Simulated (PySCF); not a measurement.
# [GeH5]− (SMILES [H][Ge-]([H])([H])([H])[H]) at MP2/STO-6G

Aim: the vertical ionisation energy of [GeH5]− at MP2/STO-6G, from 2 runs. The job is set up through a Python script.

Program for the calculation: PySCF 2.14.0.

5 further runs of the same task are left out: 5 set aside as unsound or not needed.

## Step 1: The system as given

[GeH5]− has 6 atoms, charge -1, and is taken as a singlet. SMILES: `[H][Ge-]([H])([H])([H])[H]`. The shape comes from GFN2-xTB, which is rough for such elements, and wasn't checked as a minimum.

Bond lengths: Ge1–H2 1.762 Å, Ge1–H3 1.782 Å, Ge1–H4 1.515 Å, Ge1–H5 1.514 Å, Ge1–H6 1.514 Å. Angles: H2–Ge1–H3 179.8°, H2–Ge1–H4 90.4°, H2–Ge1–H5 90.0°, H2–Ge1–H6 90.3°, H3–Ge1–H4 89.6°, H3–Ge1–H5 89.8°, H3–Ge1–H6 89.8°, H4–Ge1–H5 120.0°, H4–Ge1–H6 120.0°, H5–Ge1–H6 120.0°.

## Step 2: A single-point energy at MP2/STO-6G

Contents of input.py:

```python
from pyscf import gto, scf, mp

mol = gto.M(
    atom='''
Ge       0.000170      -0.001050       0.006590
H       -0.023480      -0.005740       1.768690
H        0.022000       0.009450      -1.774870
H        1.514900       0.010990       0.015670
H       -0.767040       1.304120       0.000050
H       -0.746540      -1.317780      -0.016130
''',
    max_memory=1860,
    basis='sto-6g',
    verbose=3,
    charge=-1,
    spin=0,
)

calc0 = scf.RHF(mol)
calc0.conv_tol = 1e-10
calc0.kernel()
if not calc0.converged:
    calc0 = calc0.newton().run(calc0.mo_coeff, calc0.mo_occ)

pt = mp.MP2(calc0, frozen=9).run()
e_tot = pt.e_tot
print(f'total energy: {e_tot:.8f} hartree')
```

Command:

```
$ OMP_NUM_THREADS=1 python input.py
```

Output:

```text
converged SCF energy = -2066.91591662407
E(RMP2) = -2066.96607310892  E_corr = -0.0501564848531151
E(SCS-RMP2) = -2066.97526598499  E_corr = -0.059349360916405
total energy: -2066.96607311 hartree
```

Wall time 1.2 s (1 thread of Arm Neoverse V1, shared host); peak memory 0.12 GiB.

## Step 3: Doublet neutral GeH5 at the same level

Contents of run.py:

```python
from pyscf import gto, mp

mol = gto.M(
    atom='''
Ge       0.000170      -0.001050       0.006590
H       -0.023480      -0.005740       1.768690
H        0.022000       0.009450      -1.774870
H        1.514900       0.010990       0.015670
H       -0.767040       1.304120       0.000050
H       -0.746540      -1.317780      -0.016130
''',
    charge=0,
    basis='sto-6g',
    max_memory=1860,
    verbose=3,
    spin=1,
)

mf = mol.UHF()
mf.conv_tol = 1e-10
mf.kernel()
if not mf.converged:
    mf = mf.newton().run(mf.mo_coeff, mf.mo_occ)

pt = mp.MP2(mf, frozen=9).run()
energy = pt.e_tot
print('Final energy', energy)
```

Command:

```
$ OMP_NUM_THREADS=1 python run.py
```

Output:

```text
converged SCF energy = -2067.03086053474  <S^2> = 0.85424264  2S+1 = 2.101659
E(UMP2) = -2067.0784595028  E_corr = -0.0475989680671491
E(SCS-UMP2) = -2067.08652803414  E_corr = -0.0556674994027931
Final energy -2067.078459502803
```

Run time: 1.2 s. Hardware: 1 thread of Arm Neoverse V1, shared host; peak memory 0.12 GiB.

## Step 4: Summary of results

Level: MP2/STO-6G, 9 core orbitals frozen.

| quantity | value |
| --- | --- |
| singlet [GeH5]−: total energy | -2066.96607 Eh |
| singlet [GeH5]−: HOMO energy (Hartree–Fock orbitals) | 2.33 eV |
| singlet [GeH5]−: LUMO energy (Hartree–Fock orbitals) | 21.57 eV |
| singlet [GeH5]−: HOMO–LUMO gap (to an unbound level, set by the basis) | 19.25 eV |
| singlet [GeH5]−: correlation energy (9 core orbitals frozen) | -50.2 mEh |
| doublet neutral GeH5: total energy | -2067.07846 Eh |
| doublet neutral GeH5: dipole moment (Hartree–Fock density) | 0.11 D |
| doublet neutral GeH5: HOMO energy (Hartree–Fock orbitals) (highest over α and β) | -8.73 eV |
| doublet neutral GeH5: LUMO energy (Hartree–Fock orbitals) (lowest over α and β) | 3.85 eV |
| doublet neutral GeH5: correlation energy (9 core orbitals frozen) | -47.6 mEh |
| doublet neutral GeH5: ⟨S²⟩ of the reference determinant | 0.854 |
| vertical detachment energy (to the doublet neutral) | -3.058 eV |

The species is unbound against losing an electron at this level, by 3.06 eV (−295 kJ/mol); missing correlation or diffuse functions can give that sign where the real anion is bound. In a minimal basis such a difference can be off by several eV, whatever the method. The HOMO (singlet [GeH5]−) lies at positive energy, 2.33 eV: the electron is unbound at this level or held by a compact basis; values depend on the basis. ⟨S²⟩ (doublet neutral GeH5) is 0.85 where a pure doublet has 0.75: the reference is spin-contaminated. Mulliken charges (doublet neutral GeH5) of the mean-field density run from -0.11 on H6 to +0.47 on Ge1.
